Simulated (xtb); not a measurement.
# GFN1-xTB run of B6H6S (closo-2-SB6 (no H on S))

Aim: the electronic atomisation energy of B6H6S (closo-2-SB6 (no H on S)) at GFN1-xTB, from 4 runs. 

The results are computed with xtb 6.7.1.

7 further runs of the same task are left out: 7 set aside as unsound or not needed.

**1. The system as given**

The species is B6H6S (13 atoms), meant as a singlet with charge 0. Geometry: relaxed at GFN2-xTB.

Some bond lengths: B1–S2 1.844 Å, S2–B3 2.046 Å, B3–B4 1.778 Å, S2–B5 1.844 Å, B4–B5 1.617 Å, S2–B6 2.046 Å, B4–B6 1.777 Å, B1–B7 1.617 Å, B3–B7 1.778 Å, B4–B7 1.670 Å, B6–B7 1.778 Å, B1–H8 1.172 Å, B3–H9 1.174 Å, B4–H10 1.171 Å, B5–H11 1.172 Å, B6–H12 1.174 Å. Some angles: B1–S2–B3 56.8°, B1–S2–B5 96.8°, B1–S2–B6 56.9°, B3–S2–B5 56.8°, B3–S2–B6 68.9°, B5–S2–B6 56.8°, S2–B1–B7 111.9°, S2–B3–B4 97.1°, S2–B3–B7 97.0°, B4–B3–B7 56.0°.

**2. Energy and forces at GFN1-xTB**

Input file input.inp:

```
$chrg 0
$spin 0
$end
```

Input file struc.tmol:

```
$coord
     -1.618266966823     -2.248301656774      0.473187421606  b
     -2.218273908653      0.546716665115      2.466432743339  s
     -1.563729470867      0.761691909053     -1.338493014072  b
      1.767026207354      1.166187786029     -1.162238258429  b
      0.232549696896      2.589189352395      1.064766184920  b
      1.335620630363     -0.703960775946      1.593908397077  b
      0.647268992207     -1.762490864655     -1.519887824775  b
     -2.950278220288     -3.956198333688      0.934016034358  h
     -3.265541229660      1.557304402043     -2.518400211766  h
      3.410728887815      2.074957079362     -2.331789756959  h
      0.324636050949      4.603486223156      1.980281800518  h
      2.525770143652     -1.373755303558      3.341451528086  h
      1.372489187054     -3.254807585272     -2.983253941163  h
$end
```

The run is started by

```bash
xtb --input input.inp --gfn 1 --grad -P 1 -- struc.tmol > out.txt
```

What it wrote:

```text
* xtb version 6.7.1
[...]
          :  # basis functions                  46          :
[...]
          :  # electrons                        30          :
[...]
          :  Hamiltonian                  GFN1-xTB          :
[...]
          :  net charge                          0          :
          :  unpaired electrons                  0          :
[...]
   *** convergence criteria satisfied after 10 iterations ***
[...]
         ::                     SUMMARY                     ::
         :::::::::::::::::::::::::::::::::::::::::::::::::::::
         :: total energy             -15.342459574286 Eh    ::
         :: gradient norm              0.062249338881 Eh/a0 ::
         :: HOMO-LUMO gap              3.890587749872 eV    ::
         ::.................................................::
         :: SCC energy               -15.541213258853 Eh    ::
         :: -> electrostatic           0.005823936242 Eh    ::
         :: repulsion energy           0.204962499963 Eh    ::
         :: dispersion energy         -0.006208815396 Eh    ::
         :: halogen bond corr.         0.000000000000 Eh    ::
         :: add. restraining           0.000000000000 Eh    ::
         :: total charge               0.000000000000 e     ::
         :::::::::::::::::::::::::::::::::::::::::::::::::::::
[...]
        15        2.0000           -0.4032463             -10.9729 (HOMO)
        16                         -0.2602698              -7.0823 (LUMO)
[...]
          | TOTAL ENERGY              -15.342459574286 Eh   |
          | GRADIENT NORM               0.062249338881 Eh/α |
          | HOMO-LUMO GAP               3.890587749872 eV   |
           -------------------------------------------------
[...]
```

Standard error:

```text
normal termination of xtb
```

Run time: 0.03 s. Hardware: 1 thread of Intel Xeon 6975P-C (Granite Rapids), shared host.

**3. The B atom: the energy at GFN1-xTB**

Input file struc.tmol:

```
$coord
      0.000000000000      0.000000000000      0.000000000000  b
$end
```

Run the same way, it converges to -1.19987 Eh (log not shown).

**4. The H atom: a single-point energy at GFN1-xTB**

Input file struc.xyz:

```xyz
1

H      0.00000000     0.00000000     0.00000000
```

Run the same way, it converges to -0.40143 Eh (log not shown).

**5. The S atom: a single-point energy at GFN1-xTB**

Input file input.xyz:

```xyz
1
closo-2-SB6 (no H on S)
S      0.00000     0.00000     0.00000
```

The run is started by

```bash
xtb input.xyz --json --uhf 2 --gfn 1 --scc | tee input.out
```

What it wrote:

```text
* xtb version 6.7.1
[...]
          :  # basis functions                  10          :
[...]
          :  # electrons                         6          :
[...]
          :  Hamiltonian                  GFN1-xTB          :
[...]
          :  net charge                          0          :
          :  unpaired electrons                  2          :
[...]
   *** convergence criteria satisfied after 3 iterations ***
[...]
         ::                     SUMMARY                     ::
         :::::::::::::::::::::::::::::::::::::::::::::::::::::
         :: total energy              -3.534106597919 Eh    ::
         :: gradient norm              0.000000000000 Eh/a0 ::
         :: HOMO-LUMO gap             10.408875000000 eV    ::
         ::.................................................::
         :: SCC energy                -3.534106597919 Eh    ::
         :: -> electrostatic           0.000000000000 Eh    ::
         :: repulsion energy           0.000000000000 Eh    ::
         :: dispersion energy          0.000000000000 Eh    ::
         :: halogen bond corr.         0.000000000000 Eh    ::
         :: add. restraining           0.000000000000 Eh    ::
         :: total charge              -0.000000000000 e     ::
         :::::::::::::::::::::::::::::::::::::::::::::::::::::
[...]
         4        1.3333           -0.4454068             -12.1201 (HOMO)
         5                         -0.0628877              -1.7113 (LUMO)
[...]
          | TOTAL ENERGY               -3.534106597919 Eh   |
          | GRADIENT NORM               0.000000000000 Eh/α |
          | HOMO-LUMO GAP              10.408875000000 eV   |
           -------------------------------------------------
[...]
```

Standard error:

```text
normal termination of xtb
```

Run time: 0.017 s. Hardware: 1 thread of Intel Xeon 6975P-C (Granite Rapids), shared host.

**6. Summary of results**

At GFN1-xTB:

| quantity | value |
| --- | --- |
| molecule: total energy | -15.34246 Eh |
| molecule: dipole moment | 2.88 D |
| molecule: HOMO energy | -10.97 eV |
| molecule: LUMO energy | -7.08 eV |
| molecule: HOMO–LUMO gap | 3.89 eV |
| molecule: dispersion energy | -16.30 kJ/mol |
| molecule: largest force on an atom | 1.507 eV/Å |
| B atom: total energy | -1.19987 Eh |
| B atom: dipole moment | 0.00 D |
| B atom: HOMO energy (partly filled) | -7.60 eV |
| B atom: LUMO energy | -7.60 eV |
| H atom: total energy | -0.40143 Eh |
| H atom: dipole moment | 0.00 D |
| H atom: HOMO energy (partly filled) | -10.92 eV |
| S atom: total energy | -3.53411 Eh |
| S atom: dipole moment | 0.00 D |
| S atom: HOMO energy (partly filled) | -12.12 eV |
| S atom: LUMO energy | -1.71 eV |
| electronic atomisation energy | 59.880 eV |

The method runs without spin polarisation, so open shells lack the exchange term that lowers high spin: such energies come out too high. The largest force (molecule) is 1.51 eV/Å: the shape isn't a stationary point for this species at this level. Taking the molecule apart into free atoms costs 59.88 eV (5778 kJ/mol), before zero-point energy and without spin-orbit coupling. Tight-binding and semi-empirical models aren't fitted to free atoms, so this value can be far from the true one. Mulliken charges (molecule) run from -0.07 on H9 to +0.16 on B6.
